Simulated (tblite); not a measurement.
**C2H4BFS (SMILES CB(F)C=S) at GFN2-xTB**

Aim: a geometry optimisation of C2H4BFS. Input form: a Python script.

The calculation is run with tblite 0.8.0.

32 further runs of the same task are left out: 32 set aside as unsound or not needed.

### Step 1. The structure to begin with

C2H4BFS has 9 atoms, charge 0, and is taken as a singlet. SMILES: `CB(F)C=S`. Geometry: relaxed at GFN2-xTB. This is one conformer, not always the lowest. The run starts from this shape.

Bond lengths: C1–B2 1.570 Å, B2–F3 1.323 Å, B2–C4 1.568 Å, C4–S5 1.627 Å, C1–H6 1.089 Å, C1–H7 1.089 Å, C1–H8 1.086 Å, C4–H9 1.089 Å. Some angles: C1–B2–F3 120.6°, C1–B2–C4 123.3°, F3–B2–C4 116.1°, B2–C4–S5 124.4°, B2–C1–H6 111.0°, B2–C1–H7 110.8°, B2–C1–H8 112.8°, B2–C4–H9 119.1°, S5–C4–H9 116.5°, H6–C1–H7 105.5°.

### Step 2. A structure relaxation at GFN2-xTB

File geom.xyz:

```xyz
9
start geometry
C      0.071930    -1.233040    -0.171850
B      0.582110     0.245120    -0.034310
F      1.869580     0.526630    -0.153670
C     -0.367680     1.461070     0.244110
S     -1.986360     1.352990     0.371260
H     -0.465320    -1.545780     0.721870
H     -0.644270    -1.320310    -0.987320
H      0.876020    -1.941140    -0.350030
H      0.064000     2.454460     0.359940
```

File run.py:

```python
import json
import numpy as np
from tblite.interface import Calculator
from tblite.interface import symbols_to_numbers
from scipy.optimize import minimize

symbols = list(map(str, np.loadtxt("geom.xyz", skiprows=2, usecols=0, dtype=str, ndmin=1)))
numbers = np.array(symbols_to_numbers(symbols))
positions = np.loadtxt("geom.xyz", skiprows=2, usecols=(1, 2, 3), ndmin=2) / 0.529177210903

calculator = Calculator("GFN2-xTB", numbers, positions, charge=0, uhf=0)
calculator.set("verbosity", 0)
calculator.set("accuracy", 0.01)
last, frames, energies, grads = [None], [], [], []

def fun(x):
    calculator.update(x.reshape(-1, 3))
    last[0] = calculator.singlepoint(last[0])
    return float(last[0].get('energy')), last[0].get('gradient').ravel()

def show(x):
    e, g = fun(x)
    frames.append(x.reshape(-1, 3).tolist())
    energies.append(e)
    grads.append(g.reshape(-1, 3).tolist())
    print(f"{len(energies) - 1:4d} {e:16.9f} {np.abs(g).max():12.3e} {np.linalg.norm(g):12.3e}")

print("step      energy/Eh       max grad     grad norm")
show(positions.ravel())
opt = minimize(fun, positions.ravel(), jac=True, method="BFGS", callback=show, options={"gtol": 3e-05, "maxiter": 500})
print("converged:", opt.success, "-", opt.message)
fun(opt.x)
result = last[0]
final = opt.x.reshape(-1, 3)
print("final geometry (angstrom)")
for s, p in zip(symbols, final * 0.529177210903):
    print(f"{s:<2} {p[0]:12.6f} {p[1]:12.6f} {p[2]:12.6f}")
print(f"Total energy: {result.get('energy') * 2625.4996:.8f} kJ/mol")
eps = np.atleast_2d(result.get("orbital-energies")) * 27.211386
occ = np.atleast_2d(result.get("orbital-occupations"))
filled = occ.sum(axis=0) if eps.shape[0] == 1 else occ[0]
homo = np.nonzero(filled > 0.5)[0].max()
print("  MO   occupation   energy/eV")
for i in range(max(0, homo - 4), min(eps.shape[1], homo + 5)):
    print(f"{i + 1:4d} {filled[i]:10.4f} {eps[0, i]:12.4f}")
mu = result.get("dipole") * 2.541746
print(f"Dipole moment: {np.linalg.norm(mu):.4f} D, components " + " ".join(f"{c:.4f}" for c in mu))
q = result.get("charges")
print("Charges:", " ".join(f"{s}{i + 1}={c:+.4f}" for i, (s, c) in enumerate(zip(symbols, q))))
out = {k: np.asarray(result.get(k)).tolist() for k in ("energy", "gradient", "charges", "dipole", "orbital-energies", "orbital-occupations")}
out.update(symbols=symbols, positions=(positions * 0.529177210903).tolist(), final=final.tolist(), frames=frames, step_energies=energies, grads=grads, success=bool(opt.success))
json.dump(out, open("results.json", "w"))
```

Launch:

```
python run.py
```

Output:

```text
step      energy/Eh       max grad     grad norm
   0    -15.528486607    2.538e-04    4.240e-04
   1    -15.528486745    1.280e-04    2.463e-04
   2    -15.528486837    6.060e-05    1.488e-04
   3    -15.528486862    5.228e-05    1.216e-04
   4    -15.528486885    3.364e-05    7.698e-05
   5    -15.528486893    3.052e-05    7.188e-05
   6    -15.528486905    3.441e-05    8.529e-05
   7    -15.528486921    4.363e-05    1.046e-04
   8    -15.528486938    4.728e-05    9.835e-05
   9    -15.528486951    3.156e-05    7.906e-05
  10    -15.528486961    3.318e-05    8.099e-05
  11    -15.528486976    4.902e-05    1.054e-04
  12    -15.528486998    6.567e-05    1.293e-04
  13    -15.528487022    5.847e-05    1.166e-04
  14    -15.528487038    3.570e-05    7.592e-05
  15    -15.528487046    4.023e-05    6.319e-05
  16    -15.528487053    3.771e-05    7.783e-05
  17    -15.528487066    3.764e-05    1.037e-04
  18    -15.528487086    5.786e-05    1.275e-04
  19    -15.528487117    6.983e-05    1.361e-04
  20    -15.528487143    5.384e-05    1.157e-04
  21    -15.528487163    3.473e-05    9.497e-05
  22    -15.528487179    4.883e-05    9.721e-05
  23    -15.528487196    6.141e-05    1.066e-04
  24    -15.528487216    6.048e-05    1.031e-04
  25    -15.528487232    4.229e-05    8.099e-05
  26    -15.528487242    3.599e-05    6.445e-05
  27    -15.528487249    2.728e-05    6.618e-05
converged: True - Optimization terminated successfully.
final geometry (angstrom)
C      0.071906    -1.233927    -0.172747
B      0.581277     0.244885    -0.033594
F      1.869183     0.526447    -0.148965
C     -0.368498     1.461773     0.243183
S     -1.986838     1.355876     0.375393
H     -0.464565    -1.547761     0.721117
H     -0.644569    -1.321843    -0.987946
H      0.877382    -1.940282    -0.351608
H      0.064730     2.454832     0.355167
Total energy: -40770.03705975 kJ/mol
  MO   occupation   energy/eV
  10     2.0000     -13.1273
  11     2.0000     -12.8664
  12     2.0000     -12.3935
  13     2.0000     -12.0685
  14     2.0000      -9.9738
  15     0.0000      -9.3695
  16     0.0000      -5.7503
  17     0.0000      -4.0203
  18     0.0000      -0.2249
Dipole moment: 0.9812 D, components 0.6769 -0.6991 -0.1253
Charges: C1=-0.2032 B2=+0.3813 F3=-0.2562 C4=-0.0369 S5=-0.1373 H6=+0.0694 H7=+0.0704 H8=+0.0552 H9=+0.0573
```

Run time: 1.6 s. Hardware: 1 thread of Intel Xeon at 2.50GHz (Skylake/Cascade Lake), shared host; peak memory 0.081 GiB.

The path in brief:

| step | energy from the first frame kept (eV) | largest force (eV/Å) |
| --- | --- | --- |
| 0 | 0.0000 | 0.0135 |
| 2 | 0.0000 | 0.0039 |
| 4 | 0.0000 | 0.0020 |
| 6 | 0.0000 | 0.0021 |
| 8 | 0.0000 | 0.0026 |
| 10 | 0.0000 | 0.0023 |
| 12 | 0.0000 | 0.0038 |
| 14 | 0.0000 | 0.0019 |
| 16 | 0.0000 | 0.0020 |
| 18 | 0.0000 | 0.0032 |
| 20 | 0.0000 | 0.0030 |
| 22 | 0.0000 | 0.0026 |
| 24 | 0.0000 | 0.0034 |
| 26 | 0.0000 | 0.0019 |
| 27 | 0.0000 | 0.0016 |

After the run. Bond lengths: C1–B2 1.570 Å, B2–F3 1.323 Å, B2–C4 1.568 Å, C4–S5 1.627 Å, C1–H6 1.089 Å, C1–H7 1.089 Å, C1–H8 1.086 Å, C4–H9 1.089 Å. Some angles: C1–B2–F3 120.6°, C1–B2–C4 123.4°, F3–B2–C4 116.1°, B2–C4–S5 124.5°, B2–C1–H6 111.0°, B2–C1–H7 110.8°, B2–C1–H8 112.7°, B2–C4–H9 119.0°, S5–C4–H9 116.5°, H6–C1–H7 105.5°.

### Step 3. Results

Level: GFN2-xTB.

```
               quantity         value
total energy at the end  -15.52849 Eh
          dipole moment        0.98 D
            HOMO energy      -9.97 eV
            LUMO energy      -9.37 eV
          HOMO–LUMO gap       0.60 eV
```

**Reading.** At the final geometry: Bond lengths: C1–B2 1.570 Å, B2–F3 1.323 Å, B2–C4 1.568 Å, C4–S5 1.627 Å, C1–H6 1.089 Å, C1–H7 1.089 Å, C1–H8 1.086 Å, C4–H9 1.089 Å. Some angles: C1–B2–F3 120.6°, C1–B2–C4 123.4°, F3–B2–C4 116.1°, B2–C4–S5 124.5°, B2–C1–H6 111.0°, B2–C1–H7 110.8°, B2–C1–H8 112.7°, B2–C4–H9 119.0°, S5–C4–H9 116.5°, H6–C1–H7 105.5°. The optimisation took 27 steps and changed the energy by -0.000 eV. Mulliken charges run from -0.26 on F3 to +0.38 on B2.
